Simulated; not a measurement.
# Cs3Pt: one candidate of a structure search

Where does this trial cell of Cs3Pt go when cell and atoms are let free?

Program: an electronic-structure code. Level of theory: DFT PBE, scalar-relativistic, plane waves, PAW. These are calculated values, not measurements.

## (1) The system as given

Symmetry: Im-3m, No. 229, cubic system. Conventional cell: a = 7.060 Å, b = 7.060 Å, c = 7.060 Å, α = 90.00°, β = 90.00°, γ = 90.00°. Cs (site symmetry 4/mmm) has 4 Cs at 3.53 Å and 2 Pt at 3.53 Å as nearest neighbours. Pt (site symmetry m-3m) is surrounded by 6 Cs at 3.53 Å.

As a file:

```
CELL_PARAMETERS angstrom
-3.53014 3.53014 3.53014
3.53014 -3.53014 3.53014
3.53014 3.53014 -3.53014
ATOMIC_POSITIONS crystal
Cs 0.00000 0.50000 0.50000
Cs 0.50000 0.00000 0.50000
Cs 0.50000 0.50000 0.00000
Pt 0.00000 0.00000 0.00000
```

A structure generator made this guess: species swapped into a database cell of Sb3Au (Im-3m, No. 229), with Cs on the Sb sites and Pt on the Au sites. Lengths come from tabulated atomic sizes and are only a guess.

## (2) The guess as it stands, on a coarse mesh

input.yaml reads:

```yaml
crystal:
  lattice:
    - [-3.53014181, 3.53014181, 3.53014181]
    - [3.53014181, -3.53014181, 3.53014181]
    - [3.53014181, 3.53014181, -3.53014181]
  atoms:
    - { symbol: Cs, position: [0.0, 0.5, 0.5] }
    - { symbol: Cs, position: [0.5, 0.0, 0.5] }
    - { symbol: Cs, position: [0.5, 0.5, 0.0] }
    - { symbol: Pt, position: [0.0, 0.0, 0.0] }
basis:
  ecutwfc: 420
kpoints:
  mp_grid: { grid: [4, 4, 4] }
hamiltonian:
  xc: pbe
scf:
  occupations: { method: gaussian, width: 0.1 }
  lower_state_search: "off"
output:
  forces: true
  stress: true
  eigenvalues: true
```

Started as:

```sh
$ dft run input.yaml --threads 1 --pin off --max-ram 2048MiB --backend cpu --events-out ev --progress --plain --runs-dir out
```

What it wrote, cut to the lines that bear on the results:

```text
Warning: RAYON_NUM_THREADS=1 ignored (pool sized by the plan → 1); use --threads N
[...]
Pseudopotentials: kind: paw
Pseudopotential: Cs, paw, valence charge 9, recommended cutoff 420 eV (normal), Cs.paw
Pseudopotential: Pt, paw, valence charge 18, recommended cutoff 420 eV (normal), Pt.paw
Functional definition: PBE
[...]
Crystal: 4 atoms, lattice volume = 175.969 Å³
Basis set: ecut = 420 eV, 3463 PW (Γ), exchange–correlation on 90×90×90 points (8 copies of the dense FFT grid, shifted against one another)
Bands: 27, of which v1, the nominal top of the filled ones, is band 23 counted from 1 (22 counted from 0)
Symmetry: 48 space group operations
Space group: Im-3m (ITA 229), of the structure as read, at distance tolerance 5.6e-5 Å
[...]
SCF converged after 7 iterations
Free energy (F): -29533.574833 eV
[...]
E sigma→0 (E₀):  -29533.568595 eV
Entropy (-TS):   -0.012476 eV (-3.119 meV/atom)
Fermi energy:    8.114111 eV
[...]
--- Forces (eV/Å), atoms counted from 1 ---
  atom   1  Cs     0.00000000    -0.00000000     0.00000000
  atom   2  Cs     0.00000000    -0.00000000     0.00000000
  atom   3  Cs     0.00000000    -0.00000000     0.00000000
  atom   4  Pt    -0.00000000     0.00000000     0.00000000
[...]
--- Stress (GPa, compression-positive) ---
        1.946764      -0.000000      -0.000000
       -0.000000       1.946764      -0.000000
        0.000000      -0.000000       1.946764
  P = ⅓ Tr σ = 1.9468 GPa (19.468 kbar)
--- Band table (eV; the first three rows and the last of 8) ---
[... band rows left out ...]
[...]
```

Run time: 2.2 s. Hardware: 1 thread of Arm Neoverse V2, shared host; peak memory 0.41 GiB.

The probe gives pressure 1.9 GPa, largest force 0.00 eV/Å, gap on this mesh none (metal). The coarse relaxation is skipped.

[end of part 1 of 3]
